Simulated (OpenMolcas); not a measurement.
**AlH2IO (SMILES [OH][AlH][I]), step by step**

We compute the energy (HF/def2-TZVP), then the energy (CASSCF(6,6)/def2-TZVP), then a single-point energy (MC-PDFT[ftrevPBE](6,6)/def2-TZVP), then the energy (CASSCF(6,6)/def2-TZVP), then a single-point energy (CASPT2[IPEA 0.1](6,6)/def2-TZVP), then a single-point energy (PC-NEVPT2(6,6)/def2-TZVP) of AlH2IO. 

Program for the calculation: OpenMolcas 26.06.

1 further run of the same task is left out (it didn't finish).

## Step 1: The molecule

AlH2IO: 5 atoms, total charge 0, spin state singlet. As SMILES, `[OH][AlH][I]`. Geometry: a GFN2-xTB relaxation, a rough one for these elements and not checked as a minimum. This is one conformer, not always the lowest.

Bond lengths: O1–Al2 1.635 Å, Al2–I3 2.513 Å, O1–H4 0.948 Å, Al2–H5 1.508 Å. Angles: O1–Al2–I3 124.5°, O1–Al2–H5 116.8°, I3–Al2–H5 118.7°, Al2–O1–H4 178.6°.

## Step 2: The energy at HF/def2-TZVP (RICD fitting, core potential) (run 1)

Contents of step1.input:

```
&GATEWAY
 XBAS
 O.def2-TZVP
 Al.def2-TZVP
 I.def2-TZVP
 H.def2-TZVP
 End of Basis
 ZMAT
 O1
 Al2 1 1.63496
 I3 2 2.513278 1 124.53244
 H4 1 0.947758 3 147.33285 2 179.94728
 H5 2 1.507739 1 116.79668 3 -179.9978
 End of ZMAT
 RICD

&SEWARD

&SCF
 PRORBITALS=1 2
```

The run is started by

```
$ export MOLCAS_MEM=1860
$ pymolcas step1.input > step1.log
```

What it wrote:

```text
--- Start Module: gateway ---
[...]
--- Stop Module: gateway /rc=_RC_ALL_IS_WELL_ ---
--- Start Module: seward ---
[...]
      Basis functions          130
--- Stop Module: seward /rc=_RC_ALL_IS_WELL_ ---
[...]
--- Start Module: scf ---
[...]
       Convergence after  11 Iterations
[...]
::    Total SCF energy                               -614.7647309911
[...]
      Total spin, S                                     0.0000000000
[...]
      Total electronic charge=   48.000000
      Total            charge=   -0.000000
[...]
      Dipole Moment (debye):
      Origin of the operator (angstrom)=    1.5205    0.0000    2.5235
                   X= -1.0107E+00               Y=  9.4610E-04               Z= -2.0641E+00           Total=  2.2982E+00
      Quadrupole Moment (debye*angstrom):
[...]
--- Stop Module: scf /rc=_RC_ALL_IS_WELL_ ---
[...]
```

It took 8.4 s on 1 thread of Arm Neoverse V1, shared host; peak memory 0.085 GiB.

## Step 3: The energy at CASSCF(6,6)/def2-TZVP (RICD fitting, core potential) (run 2)

Contents of step2.inp:

```
&GATEWAY
 XBAS
 O.def2-TZVP
 Al.def2-TZVP
 I.def2-TZVP
 H.def2-TZVP
 End of Basis
 ZMAT
 O1
 Al2 1 1.63496
 I3 2 2.513278 1 124.53244
 H4 1 0.947758 3 147.33285 2 179.94728
 H5 2 1.507739 1 116.79668 3 -179.9978
 End of ZMAT
 RICD

&SEWARD

&RASSCF
 FileOrb=$CurrDir/step1.ScfOrb
 Spin=1
 Nactel=6 0 0
 Inactive=21
 Ras2=6
 OrbListing=Nothing
 OrbAppear=Compact
```

The run is started by

```
$ export MOLCAS_MEM=1860
$ pymolcas step2.inp > step2.log
```

What it wrote:

```text
--- Start Module: gateway ---
[...]
--- Stop Module: gateway /rc=_RC_ALL_IS_WELL_ ---
--- Start Module: seward ---
[...]
      Basis functions          130
--- Stop Module: seward /rc=_RC_ALL_IS_WELL_ ---
[...]
--- Start Module: rasscf ---
[...]
      Number of active orbitals                  6
[...]
      Spin quantum number                      0.0
[...]
      Active orbitals                            6
[...]
      Number of CSFs                           175
[...]
      Number of root(s) required                 1
[...]
 ###    WARNING: Large orbital rotation.                                     ###
 ###############################################################################
      Molecular orbital  26 of symmetry 1 MO space 2  weight is    0.453641
[...]
 ###    WARNING: Large orbital rotation.                                     ###
 ###############################################################################
      Molecular orbital  27 of symmetry 1 MO space 2  weight is    0.197821
[...]
      Convergence after 16 iterations
[...]
      printout of CI-coefficients larger than  0.05 for root  1
      energy=    -614.806717
      conf/sym  111111     Coeff  Weight
             1  222000  -0.98356 0.96739
            29  202200   0.05257 0.00276
            43  022020   0.07399 0.00547
            52  u2u0dd   0.07116 0.00506
            53  uu2dd0   0.07204 0.00519
      Natural orbitals and occupation numbers for root  1
      sym 1:   1.967004   1.982760   1.983902   0.021169   0.026208   0.018957
      ************************************************************************************************************************
      *                                                    Final results                                                     *
[...]
::    RASSCF root number  1 Total energy:   -614.80671686
[...]
      Total electronic charge=   48.000000
      Total            charge=   -0.000000
[...]
      Dipole Moment (debye):
      Origin of the operator (angstrom)=    1.5205    0.0000    2.5235
                   X= -7.5882E-01               Y=  9.4654E-04               Z= -1.8901E+00           Total=  2.0368E+00
      Quadrupole Moment (debye*angstrom):
[...]
--- Stop Module: rasscf /rc=_RC_ALL_IS_WELL_ ---
[...]
```

It took 16 s on 1 thread of Arm Neoverse V1, shared host; peak memory 0.084 GiB.

## Step 4: The energy at MC-PDFT[ftrevPBE](6,6)/def2-TZVP (RICD fitting, core potential) (run 3)

Contents of step3.input:

```
&GATEWAY
XBAS
O.def2-TZVP
Al.def2-TZVP
I.def2-TZVP
H.def2-TZVP
End of Basis
ZMAT
O1
Al2 1 1.63496
I3 2 2.513278 1 124.53244
H4 1 0.947758 3 147.33285 2 179.94728
H5 2 1.507739 1 116.79668 3 -179.9978
End of ZMAT
RICD
&SEWARD
&RASSCF
FILEORB=$CurrDir/step2.RasOrb
SPIN=1
NACTEL=6 0 0
INACTIVE=21
RAS2=6
ORBLISTING=Nothing
ORBAPPEAR=Compact
&MCPDFT
KSDFT=FT:revPBE
```

The run is started by

```
$ export MOLCAS_MEM=1860
$ pymolcas step3.input > step3.log
```

What it wrote:

```text
--- Start Module: gateway ---
[...]
--- Stop Module: gateway /rc=_RC_ALL_IS_WELL_ ---
[...]
      Basis functions          130
[...]
--- Start Module: rasscf ---
[...]
      Number of active orbitals                  6
[...]
      Spin quantum number                      0.0
[...]
      Active orbitals                            6
[...]
      Number of CSFs                           175
[...]
      Number of root(s) required                 1
[...]
      Convergence after  4 iterations
[...]
      printout of CI-coefficients larger than  0.05 for root  1
      energy=    -614.806717
      conf/sym  111111     Coeff  Weight
             1  222000  -0.98356 0.96739
            29  202200   0.05257 0.00276
            43  022020   0.07399 0.00547
            52  u2u0dd   0.07116 0.00506
            53  uu2dd0   0.07203 0.00519
      Natural orbitals and occupation numbers for root  1
      sym 1:   1.967004   1.982761   1.983901   0.021168   0.026208   0.018957
      ************************************************************************************************************************
      *                                                    Final results                                                     *
[...]
::    RASSCF root number  1 Total energy:   -614.80671686
[...]
      Total electronic charge=   48.000000
      Total            charge=   -0.000000
[...]
      Dipole Moment (debye):
      Origin of the operator (angstrom)=    1.5205    0.0000    2.5235
                   X= -7.5899E-01               Y=  9.4655E-04               Z= -1.8902E+00           Total=  2.0369E+00
      Quadrupole Moment (debye*angstrom):
[...]
--- Stop Module: rasscf /rc=_RC_ALL_IS_WELL_ ---
[...]
--- Start Module: mcpdft ---
[...]
 ###    WARNING: Deprecation warning: KSDF should be replaced                ###
 ###    with FUNC keyword                                                    ###
 ###############################################################################
[...]
::    MCPDFT root number  1 Total energy:   -616.78180254
--- Stop Module: mcpdft /rc=_RC_ALL_IS_WELL_ ---
[...]
```

Wall time 11 s (1 thread of Arm Neoverse V1, shared host); peak memory 0.084 GiB.

## Step 5: A single-point energy at CASSCF(6,6)/def2-TZVP (RICD fitting, core potential) (run 4)

Contents of step4.inp:

```
* AlH2IO CASSCF
>>> EXPORT MOLCAS_PRINT=2

&GATEWAY
  XBAS
  O.def2-TZVP
  Al.def2-TZVP
  I.def2-TZVP
  H.def2-TZVP
  End of Basis
  ZMAT
  O1
  Al2 1 1.63496
  I3 2 2.513278 1 124.53244
  H4 1 0.947758 3 147.33285 2 179.94728
  H5 2 1.507739 1 116.79668 3 -179.9978
  End of ZMAT
  RICD

&SEWARD

&RASSCF
  FileOrb = $CurrDir/step2.RasOrb
  Spin = 1
  Nactel = 6 0 0
  Inactive = 21
  Ras2 = 6
  OrbListing = Nothing
  OrbAppear = Compact
```

The run is started by

```
$ export MOLCAS_MEM=1860
$ pymolcas step4.inp > step4.log
```

What it wrote:

```text
--- Start Module: gateway ---
[...]
--- Stop Module: gateway /rc=_RC_ALL_IS_WELL_ ---
--- Start Module: seward ---
[...]
      Basis functions          130
--- Stop Module: seward /rc=_RC_ALL_IS_WELL_ ---
[...]
--- Start Module: rasscf ---
[...]
      Number of active orbitals                  6
[...]
      Spin quantum number                      0.0
[...]
      Active orbitals                            6
[...]
      Number of CSFs                           175
[...]
      Number of root(s) required                 1
[...]
      Convergence after  4 iterations
[...]
      printout of CI-coefficients larger than  0.05 for root  1
      energy=    -614.806717
      conf/sym  111111     Coeff  Weight
             1  222000  -0.98356 0.96739
            29  202200   0.05257 0.00276
            43  022020   0.07399 0.00547
            52  u2u0dd   0.07116 0.00506
            53  uu2dd0   0.07203 0.00519
      Natural orbitals and occupation numbers for root  1
      sym 1:   1.967004   1.982761   1.983901   0.021168   0.026208   0.018957
      ************************************************************************************************************************
      *                                                    Final results                                                     *
[...]
::    RASSCF root number  1 Total energy:   -614.80671686
[...]
      Total electronic charge=   48.000000
      Total            charge=   -0.000000
[...]
      Dipole Moment (debye):
      Origin of the operator (angstrom)=    1.5205    0.0000    2.5235
                   X= -7.5899E-01               Y=  9.4655E-04               Z= -1.8902E+00           Total=  2.0369E+00
      Quadrupole Moment (debye*angstrom):
[...]
--- Stop Module: rasscf /rc=_RC_ALL_IS_WELL_ ---
[...]
```

Wall time 8.7 s (1 thread of Arm Neoverse V1, shared host); peak memory 0.084 GiB.

## Step 6: The energy at CASPT2[IPEA 0.1](6,6)/def2-TZVP (RICD fitting, core potential, ipea shift 0.1 Eh, pt2 variant SS, sigma2 shift 0.3, weight exponent 50) (run 5)

Contents of step5.input:

```
* AlH2IO CASPT2

&gateway
  xbas
  O.def2-TZVP
  Al.def2-TZVP
  I.def2-TZVP
  H.def2-TZVP
  End of Basis
  zmat
  O1
  Al2 1 1.63496
  I3 2 2.513278 1 124.53244
  H4 1 0.947758 3 147.33285 2 179.94728
  H5 2 1.507739 1 116.79668 3 -179.9978
  End of ZMAT
  ricd

&seward

&rasscf
  fileorb
  $CurrDir/step2.RasOrb
  spin
  1
  nactel
  6 0 0
  inactive
  21
  ras2
  6
  orblisting
  Nothing
  orbappear
  Compact

&caspt2
  ipea
  0.1
  sig2
  0.3
  convergence
  0.0001
```

The run is started by

```
$ export MOLCAS_MEM=1860
$ pymolcas step5.input > step5.log
```

What it wrote:

```text
--- Start Module: gateway ---
[...]
--- Stop Module: gateway /rc=_RC_ALL_IS_WELL_ ---
[...]
      Basis functions          130
[...]
--- Start Module: rasscf ---
[...]
      Number of active orbitals                  6
[...]
      Spin quantum number                      0.0
[...]
      Active orbitals                            6
[...]
      Number of CSFs                           175
[...]
      Number of root(s) required                 1
[...]
      Convergence after  4 iterations
[...]
      printout of CI-coefficients larger than  0.05 for root  1
      energy=    -614.806717
      conf/sym  111111     Coeff  Weight
             1  222000  -0.98356 0.96739
            29  202200   0.05257 0.00276
            43  022020   0.07399 0.00547
            52  u2u0dd   0.07116 0.00506
            53  uu2dd0   0.07203 0.00519
      Natural orbitals and occupation numbers for root  1
      sym 1:   1.967004   1.982761   1.983901   0.021168   0.026208   0.018957
      ************************************************************************************************************************
      *                                                    Final results                                                     *
[...]
::    RASSCF root number  1 Total energy:   -614.80671686
[...]
      Total electronic charge=   48.000000
      Total            charge=   -0.000000
[...]
      Dipole Moment (debye):
      Origin of the operator (angstrom)=    1.5205    0.0000    2.5235
                   X= -7.5899E-01               Y=  9.4655E-04               Z= -1.8902E+00           Total=  2.0369E+00
      Quadrupole Moment (debye*angstrom):
[...]
--- Stop Module: rasscf /rc=_RC_ALL_IS_WELL_ ---
[...]
--- Start Module: caspt2 ---
[...]
      E2 (Variational):          -0.9423244703
      Total energy:            -615.7490413349
[...]
      Reference weight:           0.84174
[...]
::    CASPT2 Root  1     Total energy:   -615.74904133
[...]
--- Stop Module: caspt2 /rc=_RC_ALL_IS_WELL_ ---
[...]
```

It took 15 s on 1 thread of Arm Neoverse V1, shared host; peak memory 0.18 GiB.

## Step 7: The energy at PC-NEVPT2(6,6)/def2-TZVP (RICD fitting, core potential, pt2 variant PC-NEVPT2) (run 6)

Contents of step6.inp:

```
&GATEWAY
  XBAS
  O.def2-TZVP
  Al.def2-TZVP
  I.def2-TZVP
  H.def2-TZVP
  End of Basis
  ZMAT
  O1
  Al2 1 1.63496
  I3 2 2.513278 1 124.53244
  H4 1 0.947758 3 147.33285 2 179.94728
  H5 2 1.507739 1 116.79668 3 -179.9978
  End of ZMAT
  RICD

&SEWARD

&RASSCF
  FileOrb=$CurrDir/step2.RasOrb
  Spin=1
  Nactel=6 0 0
  Inactive=21
  Ras2=6
  OrbListing=Nothing
  OrbAppear=Compact

&CASPT2
  PC-NEVPT2
```

The run is started by

```
$ export MOLCAS_MEM=1860
$ pymolcas step6.inp > step6.log
```

What it wrote:

```text
--- Start Module: gateway ---
[...]
--- Stop Module: gateway /rc=_RC_ALL_IS_WELL_ ---
[...]
      Basis functions          130
[...]
--- Start Module: rasscf ---
[...]
      Number of active orbitals                  6
[...]
      Spin quantum number                      0.0
[...]
      Active orbitals                            6
[...]
      Number of CSFs                           175
[...]
      Number of root(s) required                 1
[...]
      Convergence after  4 iterations
[...]
      printout of CI-coefficients larger than  0.05 for root  1
      energy=    -614.806717
      conf/sym  111111     Coeff  Weight
             1  222000  -0.98356 0.96739
            29  202200   0.05257 0.00276
            43  022020   0.07399 0.00547
            52  u2u0dd   0.07116 0.00506
            53  uu2dd0   0.07203 0.00519
      Natural orbitals and occupation numbers for root  1
      sym 1:   1.967004   1.982761   1.983901   0.021168   0.026208   0.018957
      ************************************************************************************************************************
      *                                                    Final results                                                     *
[...]
::    RASSCF root number  1 Total energy:   -614.80671686
[...]
      Total electronic charge=   48.000000
      Total            charge=   -0.000000
[...]
      Dipole Moment (debye):
      Origin of the operator (angstrom)=    1.5205    0.0000    2.5235
                   X= -7.5899E-01               Y=  9.4655E-04               Z= -1.8902E+00           Total=  2.0369E+00
      Quadrupole Moment (debye*angstrom):
[...]
--- Stop Module: rasscf /rc=_RC_ALL_IS_WELL_ ---
[...]
--- Start Module: caspt2 ---
[...]
      E2 (Variational):          -0.9423731630
[...]
      E2 (Variational):          -0.9421144330
      Total energy:            -615.7488312976
[...]
      Reference weight:           0.84478
[...]
::    PC-NEVPT2 Root  1     Total energy:   -615.74909003
[...]
--- Stop Module: caspt2 /rc=_RC_ALL_IS_WELL_ ---
[...]
```

Wall time 12 s (1 thread of Arm Neoverse V1, shared host); peak memory 0.18 GiB.

## Step 8: Results

```
                                                               quantity          value
                                      run 1, HF/def2-TZVP: total energy  -614.76473 Eh
                                     run 1, HF/def2-TZVP: dipole moment         2.30 D
                                       run 1, HF/def2-TZVP: HOMO energy      -10.12 eV
                                       run 1, HF/def2-TZVP: LUMO energy        1.78 eV
                                     run 1, HF/def2-TZVP: HOMO–LUMO gap       11.90 eV
                             run 2, CASSCF(6,6)/def2-TZVP: total energy  -614.80672 Eh
           run 2, CASSCF(6,6)/def2-TZVP: dipole moment (CASSCF density)         2.04 D
                  run 3, MC-PDFT[ftrevPBE](6,6)/def2-TZVP: total energy  -616.78180 Eh
run 3, MC-PDFT[ftrevPBE](6,6)/def2-TZVP: dipole moment (CASSCF density)         2.04 D
                   run 5, CASPT2[IPEA 0.1](6,6)/def2-TZVP: total energy  -615.74904 Eh
 run 5, CASPT2[IPEA 0.1](6,6)/def2-TZVP: dipole moment (CASSCF density)         2.04 D
                          run 6, PC-NEVPT2(6,6)/def2-TZVP: total energy  -615.74909 Eh
        run 6, PC-NEVPT2(6,6)/def2-TZVP: dipole moment (CASSCF density)         2.04 D
```
